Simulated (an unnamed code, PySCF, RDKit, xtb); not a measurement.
**Solving CH5BFSi, step by step**

Given the formula CH5BFSi (odd number of electrons) and nothing else, which arrangement of the atoms is the most stable in the gas at 298.15 K, and what are its properties?

The funnel: GFN2-xTB relaxations, single points with a density functional, relaxations at PBE0-D3(BJ)/def2-SVP, harmonic vibrations, and a last energy at a higher level. All values are calculated.

8 further runs of the same task are left out: 8 set aside as unsound or not needed.

### Step 1. Candidates

All bonding patterns within simple valence rules are listed by program: one Lewis structure each, at most two rings and one unusual centre or charged pair. O–O, O–halogen and N–halogen bonds and N–N–N chains are not drawn. That gives 35 candidates.

c027 [CH2]B[SiH2]F; c036 [BH3-][CH+][SiH]F; c067 B[CH][SiH2]F; c075 F[CH][BH2-][SiH2+]; c090 [BH3-][Si+]([CH2])F; c091 C[SiH]BF; c137 B[C](F)[SiH3]; c148 CB[SiH]F; c198 [BH3-][SiH+][CH]F; c231 [CH2][B@H-](F)[SiH2+]; c232 B[C@H](F)[SiH2]; c272 [BH]C[SiH2]F; c302 BC[SiH]F; c316 FB[CH][SiH3]; c402 B[Si](C)F; c425 [CH2][SiH+][BH2-]F; c434 [BH][C@H](F)[SiH3]; c436 B[SiH2][CH]F; c454 [BH][SiH2]CF; c465 B[SiH]CF; c487 FBC[SiH2]; c560 [CH2][SiH2]BF; c585 [BH3-][C+](F)[SiH2]; c609 C[SiH2][B]F; c650 [BH][Si@H](C)F; c655 B[Si@H]([CH2])F; c673 C[B][SiH2]F; c748 F[CH]B[SiH3]; c787 FCB[SiH2]; c800 [CH2]B(F)[SiH3]; c843 [CH2][BH2-][SiH+]F; c846 F[BH2-][CH+][SiH2]; c864 F[B]C[SiH3]; c868 FC[B][SiH3]; c894 CB(F)[SiH2].

Candidates are built by distance geometry, with a force field where one applies, in up to four conformers (letters a to d). 14 starts with atoms placed at random are added, to find patterns that the rules miss.

### Step 2. Search with GFN2-xTB

All 114 starts are relaxed the same way. One of them, c585a (enumerated, embedded by distance geometry and UFF), in full:

The input, start.xyz:

```xyz
9
c585a
C      0.315745    -0.275818    -0.193369
B     -0.958093    -0.260131     0.705600
F      1.403003    -1.024969     0.150453
Si     0.412036     0.783927    -1.689948
H     -1.916029    -0.658959     0.112991
H     -1.173506     0.814659     1.162447
H     -0.811901    -1.023622     1.630171
H      1.497581     1.753272    -1.576829
H      0.625872    -0.057182    -2.859859
```

Command:

```sh
$ xtb start.xyz --gfn 2 --opt --uhf 1
```

The program printed, shortened:

```text
* xtb version 6.7.1
[...]
          :  # basis functions                  27          :
[...]
          :  # electrons                        23          :
[...]
          :  Hamiltonian                  GFN2-xTB          :
[...]
          :  net charge                          0          :
          :  unpaired electrons                  1          :
[...]
   *** convergence criteria satisfied after 20 iterations ***
[...]
   *** GEOMETRY OPTIMIZATION CONVERGED AFTER 28 ITERATIONS ***
[...]
   *** convergence criteria satisfied after 3 iterations ***
[...]
         ::                     SUMMARY                     ::
         :::::::::::::::::::::::::::::::::::::::::::::::::::::
         :: total energy             -12.278019922476 Eh    ::
         :: gradient norm              0.000370465843 Eh/a0 ::
         :: HOMO-LUMO gap              1.889415442578 eV    ::
         ::.................................................::
         :: SCC energy               -12.369642520037 Eh    ::
         :: -> isotropic ES            0.052329131708 Eh    ::
         :: -> anisotropic ES          0.007108802092 Eh    ::
         :: -> anisotropic XC         -0.002406821448 Eh    ::
         :: -> dispersion             -0.004865517261 Eh    ::
         :: repulsion energy           0.091622597561 Eh    ::
         :: add. restraining           0.000000000000 Eh    ::
         :: total charge               0.000000000000 e     ::
         :::::::::::::::::::::::::::::::::::::::::::::::::::::
[...]
        12        1.0000           -0.3311559              -9.0112 (HOMO)
        13                         -0.2617212              -7.1218 (LUMO)
[...]
     #   Z          covCN         q      C6AA      α(0)
     1   6          2.567     0.005    27.947     8.642
     2   5          3.688     0.087    20.990     7.422
     3   9          0.799    -0.227    11.517     4.009
     4  14          2.743     0.437   177.522    29.260
     5   1          0.931    -0.151     7.757     4.355
     6   1          0.927    -0.031     3.663     2.993
     7   1          0.928    -0.038     3.811     3.053
     8   1          0.920    -0.036     3.767     3.036
     9   1          0.921    -0.044     3.954     3.110
[...]
     #   Z sym  total        # sym  WBO       # sym  WBO       # sym  WBO
 ---------------------------------------------------------------------------
     1   6      3.684 --     4      1.406     2      0.999     3      0.988
     2   5      3.653 --     1      0.999     5      0.950     7      0.793
                             6      0.777
     3   9      1.129 --     1      0.988
     4  14      3.479 --     1      1.406     9      0.895     8      0.894
     5   1      0.977 --     2      0.950
     6   1      0.985 --     2      0.777
     7   1      0.987 --     2      0.793
     8   1      0.999 --     4      0.894
     9   1      0.998 --     4      0.895
 ---------------------------------------------------------------------------
[...]
molecular dipole:
                 x           y           z       tot (Debye)
 q only:        0.380       0.399      -1.389
   full:        0.695       0.539      -1.703       4.871
molecular quadrupole (traceless):
[...]
          | TOTAL ENERGY              -12.278019922476 Eh   |
          | GRADIENT NORM               0.000370465843 Eh/α |
          | HOMO-LUMO GAP               1.889415442578 eV   |
           -------------------------------------------------
[...]
```

### Step 3. What the search left

114 of the 114 relaxations converged; 60 ended on a minimum already found. 54 distinct structures remain, the lowest 22 here:

| label | start | SMILES after | spin | energy (kcal/mol) | note |
| --- | --- | --- | --- | --- | --- |
| c148a | drawn | CB[SiH]F | doublet | 0.0 |  |
| c148d | drawn | CB[SiH]F | doublet | 0.2 |  |
| c402b | drawn and random | B[Si](C)F | doublet | 2.2 |  |
| c655a | drawn | [F][SiH]1[BH2][CH2]1 ‡ | doublet | 11.7 | bonds changed |
| c894b | drawn | CB(F)[SiH2] | doublet | 12.4 |  |
| c091b | drawn | C[SiH]BF | doublet | 13.2 |  |
| c923 | random | C[SiH]BF | doublet | 13.4 |  |
| c302a | drawn | BC[SiH]F | doublet | 13.4 |  |
| c067d | drawn | B[CH][SiH2]F | doublet | 15.3 |  |
| c067c | drawn | B[CH][SiH2]F | doublet | 15.3 |  |
| c487a | drawn and random | FBC[SiH2] | doublet | 15.9 |  |
| c138 | random | BC[SiH]F | doublet | 16.2 |  |
| c302b | drawn | BC[SiH]F | doublet | 16.2 |  |
| c231b | drawn | [F][BH]1[CH2][SiH2]1 ‡ | doublet | 17.0 | bonds changed |
| c027a | drawn | [CH2]B[SiH2]F | doublet | 20.1 |  |
| c027c | drawn | [CH2]B[SiH2]F | doublet | 20.5 |  |
| c316c | drawn | FB[CH][SiH3] | doublet | 23.6 |  |
| c316b | drawn | FB[CH][SiH3] | doublet | 24.0 |  |
| c316a | drawn | FB[CH][SiH3] | doublet | 24.2 |  |
| c090b | drawn | [BH3][Si]([CH2])[F] ‡ | doublet | 31.3 |  |
| c673b | drawn | C[B][SiH2]F | doublet | 34.1 |  |
| c800a | drawn | [CH2]B(F)[SiH3] | doublet | 34.7 |  |

‡ marks the bonded skeleton alone, with all bonds drawn single: no Lewis structure was assigned that passes a check against the bond lengths.

GFN2-xTB has no spin polarisation, so it can't rank spin states and is rough for open shells.

### Step 4. Screening with a density functional

A choice of the minima (the low ones first, few conformers of a pattern, up to a cap) and the lowest that fell apart get a single point at r2SCAN-D4/def2-SVP on the tight-binding geometry, and one at HF/STO-3G for comparison. Within 30 kcal/mol but not screened, among others: c302b, c316b, c316a. The first, c148a:

The input, input.yaml:

```yaml
crystal:
  periodic: [false, false, false]
  atoms:
    - {symbol: C, position_ang: [-0.783257, 0.549802, -2.703037]}
    - {symbol: B, position_ang: [-0.426740, 0.639635, -1.150578]}
    - {symbol: F, position_ang: [0.049814, -0.772050, 1.524600]}
    - {symbol: Si, position_ang: [-0.313284, -0.881473, -0.065631]}
    - {symbol: H, position_ang: [-1.685824, 1.119248, -2.929296]}
    - {symbol: H, position_ang: [0.002298, 1.000364, -3.311063]}
    - {symbol: H, position_ang: [-0.939306, -0.460491, -3.076490]}
    - {symbol: H, position_ang: [-0.239540, 1.713642, -0.701634]}
    - {symbol: H, position_ang: [-0.448329, -2.333269, -0.133318]}
basis:
  gaussian: {orbitals: def2-SVP}
magnetization: {spin_polarized: true, initial_magnetization: 1}
hamiltonian: {xc: r2scan, dispersion: d4}
scf: {lower_state_search: off}
```

Command:

```sh
$ dft run input.yaml --threads 2 --pin off --max-ram 4350MiB --events-out events.jsonl --progress --plain --runs-dir runs
```

The program printed, shortened:

```text
Warning: RAYON_NUM_THREADS=2 ignored (pool sized by the plan → 2); use --threads N
Functional definition: r2SCAN
  name "r2SCAN"
[...]
946 factors; their error is unknown
[...]
mean field -12380.00275972 eV, -454.9567099523 hartree, gradient 1.0e-5 eV, S^2 0.756498; 0 other end points of the search recorded, 0 dependent functions left out
reference -12380.00277078 eV, -454.9567103589 hartree; 20, 19 occupied and 65, 66 virtual orbitals, 946 factors
Total energy: -12380.03915820 eV, -454.9580475719 hartree
Checks for a lower state left out: stability, starts, cluster_reference, orbital_swaps, neighbouring_geometries, increment
```

Wall time 2.3 s (2 threads of Arm Neoverse V1, shared host).

Relative energies in kcal/mol, each column from its lowest structure that stays in one piece:

| label | SMILES | spin | GFN2-xTB | HF/STO-3G | r2SCAN-D4/def2-SVP |
| --- | --- | --- | --- | --- | --- |
| c487a | FBC[SiH2] | doublet | 15.9 | 6.1 | 0.0 |
| c894b | CB(F)[SiH2] | doublet | 12.4 | 12.4 | 0.4 |
| c231b | [F][BH]1[CH2][SiH2]1 ‡ | doublet | 17.0 | 16.8 | 4.0 |
| c923 | C[SiH]BF | doublet | 13.4 | 13.7 | 6.1 |
| c091b | C[SiH]BF | doublet | 13.2 | 14.0 | 6.6 |
| c402b | B[Si](C)F | doublet | 2.2 | 40.5 | 8.2 |
| c316c | FB[CH][SiH3] | doublet | 23.6 | 0.0 | 8.8 |
| c148d | CB[SiH]F | doublet | 0.2 | 45.1 | 10.7 |
| c148a | CB[SiH]F | doublet | 0.0 | 45.4 | 11.4 |
| c302a | BC[SiH]F | doublet | 13.4 | 35.4 | 13.6 |
| c138 | BC[SiH]F | doublet | 16.2 | 34.9 | 15.8 |
| c655a | [F][SiH]1[BH2][CH2]1 ‡ | doublet | 11.7 | 49.8 | 15.9 |
| c067c | B[CH][SiH2]F | doublet | 15.3 | 34.8 | 19.7 |
| c067d | B[CH][SiH2]F | doublet | 15.3 | 34.7 | 20.3 |
| c027a | [CH2]B[SiH2]F | doublet | 20.1 | 44.4 | 24.9 |
| c027c | [CH2]B[SiH2]F | doublet | 20.5 | 45.4 | 27.2 |
| c834 | [BH][CH3].[F][SiH] ‡ | doublet | 77.6 | 110.5 | 79.2 |

‡ marks the bonded skeleton alone, with all bonds drawn single: no Lewis structure was assigned that passes a check against the bond lengths.

Measured from c487a, GFN2-xTB misplaces c148a by 27 kcal/mol against r2SCAN-D4/def2-SVP, so minima dropped on its energies alone could hide the lowest isomer.

### Step 5. Relaxing the best candidates

6 candidates are relaxed at PBE0-D3(BJ)/def2-SVP (chosen among the lowest in one piece). The first, c487a:

The input, input.yaml:

```yaml
crystal:
  periodic: [false, false, false]
  atoms:
    - {symbol: C, position_ang: [-1.198726, 0.967673, 1.837536]}
    - {symbol: B, position_ang: [-0.491324, 1.661478, 0.643789]}
    - {symbol: F, position_ang: [-1.217420, 2.060853, -0.396457]}
    - {symbol: Si, position_ang: [-1.207150, -0.845676, 1.230668]}
    - {symbol: H, position_ang: [0.673123, 1.782036, 0.537171]}
    - {symbol: H, position_ang: [-0.664290, 1.030967, 2.781348]}
    - {symbol: H, position_ang: [-2.225742, 1.290209, 1.995222]}
    - {symbol: H, position_ang: [-2.038926, -1.112056, 0.064794]}
    - {symbol: H, position_ang: [0.108962, -1.467137, 1.140572]}
basis:
  gaussian: {orbitals: def2-SVP}
magnetization: {spin_polarized: true, initial_magnetization: 1}
relax: {f_tol: 0.003}
hamiltonian: {xc: pbe0, dispersion: d3bj}
total_charge: 0
```

Command:

```sh
$ dft run input.yaml --threads 2 --pin off --max-ram 4350MiB --events-out events.jsonl --progress --plain --runs-dir runs
```

The program printed, shortened:

```text
Warning: RAYON_NUM_THREADS=2 ignored (pool sized by the plan → 2); use --threads N
[...]
Functional definition: PBE0
  name "PBE0"
[...]
911 factors; integrals over basis functions are off by at most 3.5e-4 eV
[...]
mean field -12375.26662678 eV, -454.7826602773 hartree, gradient 2.5e-5 eV, S^2 0.753723; 0 other end points of the search recorded, 0 dependent functions left out
[...]
reference -12375.26665292 eV, -454.7826612376 hartree; 20, 19 occupied and 65, 66 virtual orbitals, 911 factors
relax step   1: F+E_penalty+E_count = -12375.41758093 eV  Δ(F+E_penalty+E_count) = +0.000e0 eV  max|allowed force component| = 1.076e0 eV/Å  Δτ_max = 0.0000 Å  (28 SCF iters, accepted)
[...]
relax step   4: F+E_penalty+E_count = -12375.50623844 eV  Δ(F+E_penalty+E_count) = -6.587e-3 eV  max|allowed force component| = 2.249e-1 eV/Å  Δτ_max = 0.0234 Å  (31 SCF iters, accepted)
[...]
Total energy: -12375.50949245 eV, -454.7915854260 hartree
Atom 0 at    -1.211609     0.945196     1.809513 Å, force     0.000020    -0.000215     0.000202 eV/Å
Atom 1 at    -0.514489     1.658457     0.621429 Å, force     0.000451    -0.000016     0.001248 eV/Å
Atom 2 at    -1.246186     2.196101    -0.349394 Å, force     0.000141    -0.000295     0.000232 eV/Å
Atom 3 at    -1.245626    -0.884070     1.311184 Å, force    -0.000088    -0.000908    -0.000621 eV/Å
Atom 4 at     0.689385     1.716663     0.492181 Å, force    -0.001119    -0.000195    -0.000224 eV/Å
Atom 5 at    -0.629501     1.009836     2.741339 Å, force     0.000510     0.000336    -0.000713 eV/Å
Atom 6 at    -2.247327     1.281708     1.971343 Å, force     0.000021     0.000251    -0.000779 eV/Å
Atom 7 at    -1.988849    -1.098915     0.030499 Å, force     0.000535     0.000529     0.000587 eV/Å
Atom 8 at     0.132709    -1.456629     1.206549 Å, force    -0.000471     0.000512     0.000067 eV/Å
Dipole moment:    -0.015892    -0.083657     0.286114 e Å
```

It took 36 s on 2 threads of Arm Neoverse V1, shared host.

Energy change by step (eV): 0.0000, -0.0704, -0.0821, -0.0887, -0.0906, -0.0914, -0.0916, -0.0917, -0.0918, -0.0919, -0.0919, -0.0919.

After the run. Bond lengths: C1–B2 1.551 Å, B2–F3 1.329 Å, C1–Si4 1.896 Å, B2–H5 1.212 Å, C1–H6 1.101 Å, C1–H7 1.101 Å, Si4–H8 1.496 Å, Si4–H9 1.496 Å. Some angles: C1–B2–F3 119.9°, B2–C1–Si4 104.5°, C1–B2–H5 123.4°, F3–B2–H5 116.7°, B2–C1–H6 112.6°, B2–C1–H7 113.3°, Si4–C1–H6 106.8°, Si4–C1–H7 108.5°, C1–Si4–H8 111.9°, C1–Si4–H9 111.8°.

### Step 6. Ranking at PBE0-D3(BJ)/def2-SVP

| label | spin | r2SCAN-D4/def2-SVP (kcal/mol) | PBE0-D3(BJ)/def2-SVP, relaxed (kcal/mol) | time | note |
| --- | --- | --- | --- | --- | --- |
| c894b | doublet | 0.4 | 0.0 | 26 s |  |
| c487a | doublet | 0.0 | 0.4 | 36 s |  |
| c231b | doublet | 4.0 | 2.2 | 92 s | rearranged to FBC[SiH2] |
| c923 | doublet | 6.1 | 5.3 | 25 s |  |
| c091b | doublet | 6.6 | 5.5 | 27 s |  |
| c402b | doublet | 8.2 | 8.3 | 22 s |  |

c894b: Bond lengths: C1–B2 1.565 Å, B2–F3 1.337 Å, B2–Si4 1.981 Å, C1–H5 1.099 Å, C1–H6 1.104 Å, C1–H7 1.104 Å, Si4–H8 1.489 Å, Si4–H9 1.490 Å. Some angles: C1–B2–F3 118.5°, C1–B2–Si4 123.3°, F3–B2–Si4 118.2°, B2–C1–H5 114.5°, B2–C1–H6 109.4°, B2–C1–H7 109.4°, B2–Si4–H8 125.2°, B2–Si4–H9 121.5°, H5–C1–H6 108.5°, H5–C1–H7 108.5°.

c487a: Bond lengths: C1–B2 1.551 Å, B2–F3 1.329 Å, C1–Si4 1.896 Å, B2–H5 1.212 Å, C1–H6 1.101 Å, C1–H7 1.101 Å, Si4–H8 1.496 Å, Si4–H9 1.496 Å. Some angles: C1–B2–F3 119.9°, B2–C1–Si4 104.5°, C1–B2–H5 123.4°, F3–B2–H5 116.7°, B2–C1–H6 112.6°, B2–C1–H7 113.3°, Si4–C1–H6 106.8°, Si4–C1–H7 108.5°, C1–Si4–H8 111.9°, C1–Si4–H9 111.8°.

c231b: Bond lengths: C1–B2 1.550 Å, B2–F3 1.327 Å, C1–Si4 1.899 Å, C1–H5 1.102 Å, C1–H6 1.104 Å, B2–H7 1.212 Å, Si4–H8 1.496 Å, Si4–H9 1.496 Å. Some angles: C1–B2–F3 119.9°, B2–C1–Si4 109.5°, C1–B2–H7 123.6°, F3–B2–H7 116.4°, B2–C1–H5 111.4°, B2–C1–H6 112.6°, Si4–C1–H5 105.9°, Si4–C1–H6 107.0°, C1–Si4–H8 111.4°, C1–Si4–H9 111.2°.

c923: Bond lengths: B2–F3 1.334 Å, C1–Si4 1.876 Å, B2–Si4 1.959 Å, C1–H5 1.100 Å, B2–H6 1.213 Å, Si4–H7 1.491 Å, C1–H8 1.101 Å, C1–H9 1.102 Å. Some angles: F3–B2–Si4 121.0°, C1–Si4–B2 125.6°, F3–B2–H6 118.0°, Si4–B2–H6 121.1°, C1–Si4–H7 114.2°, B2–Si4–H7 120.2°, Si4–C1–H5 109.9°, Si4–C1–H8 111.2°, Si4–C1–H9 111.2°, H5–C1–H8 108.5°.

### Step 7. Vibrations and thermal terms

The lowest few in one piece go on as finalists (c091b, c402b drop out). Harmonic vibrations at PBE0-D3(BJ)/def2-SVP test each finalist and give the zero-point energy and the thermal terms. The first, c894b:

The input, input.yaml:

```yaml
crystal:
  periodic: [false, false, false]
  atoms:
    - {symbol: C, position_ang: [-1.082705, -0.720824, 0.407139]}
    - {symbol: B, position_ang: [0.375467, -0.241021, 0.100882]}
    - {symbol: F, position_ang: [1.368059, -0.672432, 0.886006]}
    - {symbol: Si, position_ang: [0.827863, 0.976156, -1.394985]}
    - {symbol: H, position_ang: [-1.845255, -0.330879, -0.280972]}
    - {symbol: H, position_ang: [-1.119215, -1.824175, 0.382900]}
    - {symbol: H, position_ang: [-1.356421, -0.427810, 1.436049]}
    - {symbol: H, position_ang: [2.197528, 1.461591, -1.721201]}
    - {symbol: H, position_ang: [-0.219289, 1.503946, -2.313754]}
basis:
  gaussian:
    orbitals: def2-SVP
magnetization:
  spin_polarized: true
  initial_magnetization: 1
hamiltonian:
  xc: {name: PBE0}
  dispersion: d3bj
scf:
  lower_state_search: off
phonons: {}
```

Command:

```sh
$ dft run input.yaml --threads 2 --pin off --max-ram 4350MiB --events-out events.jsonl --progress --plain --runs-dir runs
```

The program printed, shortened:

```text
Warning: RAYON_NUM_THREADS=2 ignored (pool sized by the plan → 2); use --threads N
[... 2 set-up lines as earlier in the session ...]
[...]
918 factors; integrals over basis functions are off by at most 3.1e-4 eV
[...]
mean field -12375.38783486 eV, -454.7871145918 hartree, gradient 1.8e-6 eV, S^2 0.755247; 0 other end points of the search recorded, 0 dependent functions left out
[...]
reference -12375.38786080 eV, -454.7871155451 hartree; 20, 19 occupied and 65, 66 virtual orbitals, 918 factors
[...]
918 factors; integrals over basis functions are off by at most 3.1e-4 eV
mean field -12375.38767471 eV, -454.7871087065 hartree, gradient 1.5e-6 eV, S^2 0.755246; 0 other end points of the search recorded, 0 dependent functions left out
[...]
reference -12375.38770065 eV, -454.7871096599 hartree; 20, 19 occupied and 65, 66 virtual orbitals, 918 factors
[...]
918 factors; integrals over basis functions are off by at most 3.1e-4 eV
[...]
Atom 2 at     1.368059    -0.672432     0.886006 Å, force     0.001306    -0.000245     0.000978 eV/Å
Atom 3 at     0.827863     0.976156    -1.394985 Å, force    -0.001123    -0.000138     0.000277 eV/Å
Atom 4 at    -1.845255    -0.330879    -0.280972 Å, force    -0.000092    -0.000260     0.000602 eV/Å
Atom 5 at    -1.119215    -1.824175     0.382900 Å, force    -0.000376     0.000722     0.000015 eV/Å
Atom 6 at    -1.356421    -0.427810     1.436049 Å, force    -0.000228    -0.000475    -0.000516 eV/Å
Atom 7 at     2.197528     1.461591    -1.721201 Å, force     0.000674     0.000130    -0.000197 eV/Å
Atom 8 at    -0.219289     1.503946    -2.313754 Å, force     0.000282     0.000092    -0.000235 eV/Å
Dipole moment:    -0.218038     0.016165    -0.068735 e Å
Vibrations: 82.50 104.62 188.79 253.68 326.73 400.86 530.51 552.55 787.15 855.16 918.13 1069.92 1274.90 1348.27 1423.11 1426.50 2249.10 2272.12 3044.55 3127.03 3172.07 cm⁻¹, zero-point energy 1.575111 eV
Checks for a lower state left out: stability, starts, cluster_reference, orbital_swaps, neighbouring_geometries, increment
```

Run time: 82 s. Hardware: 2 threads of Arm Neoverse V1, shared host.

### Step 8. Thermal terms of the finalists

At 298.15 K and 1 atm, ideal gas, rigid rotor and harmonic oscillator:

| label | SMILES | spin | point group | lowest mode (cm⁻¹) | zero-point (kcal/mol) | G − E (kcal/mol) |
| --- | --- | --- | --- | --- | --- | --- |
| c894b | CB(F)[SiH2] | doublet | Cs | 82 | 36.3 | 17.0 |
| c487a | FBC[SiH2] | doublet | C1 | 96 | 36.4 | 17.2 |
| c231b | FBC[SiH2] | doublet | C1 | 69 | 36.2 | 16.8 |
| c923 | C[SiH]BF | doublet | Cs | 81 | 37.3 | 18.1 |

Chiral structures get −RT ln 2 for their mirror image.

### Step 9. Last filter: a higher level

Single points at CCSD(T)/def2-SVP + MP2/def2-TZVPP - MP2/def2-SVP on the refined geometries decide the order.

c894b, CCSD(T)/def2-SVP:

Edit input.yaml of step 7 so:

```diff
@@ -18,7 +18,6 @@
   initial_magnetization: 1
-hamiltonian:
-  xc: {name: PBE0}
-  dispersion: d3bj
+correlation:
+  method: ccsd_t
+  frozen_orbitals: {H: 0, F: 1, Si: 5, B: 1, C: 1}
 scf:
-  lower_state_search: off
-phonons: {}
+  omitted_lower_state_checks: [cluster_reference]
```

Command:

```sh
$ dft run input.yaml --threads 2 --pin off --max-ram 4350MiB --events-out events.jsonl --progress --plain --runs-dir runs
```

The program printed, shortened:

```text
Warning: RAYON_NUM_THREADS=2 ignored (pool sized by the plan → 2); use --threads N
Functional definition: HF
  name "HF"
[...]
843 factors; integrals over basis functions are off by at most 1.1e-3 eV
[...]
mean field -12343.97963746 eV, -453.6328846269 hartree, gradient 2.1e-6 eV, S^2 0.765102; 0 other end points of the search recorded, 0 dependent functions left out
8 core orbitals not correlated: weight in the atoms' cores, before any rotation towards them, 1.000 or more for the frozen orbitals, at most 0.000 for the correlated occupied ones
reference -12343.97963746 eV, -453.6328846269 hartree; 12, 11 occupied and 65, 66 virtual orbitals, 843 factors
second order -13.45308085 eV of doubles, -0.00000000 eV of singles
cycle   1  -14.22625093 eV  change   -7.7e-1 eV  update   9.4e-2
[...]
cycle  10  -14.71992846 eV  change    1.6e-5 eV  update   1.9e-5
perturbative correction -0.36373938 eV, -0.0133671755 hartree
Total energy: -12359.06330530 eV, -454.1871991959 hartree
Checks for a lower state left out: cluster_reference
```

Run time: 10 s. Hardware: 2 threads of Arm Neoverse V1, shared host.

(Part 1 of 2 ends here.)
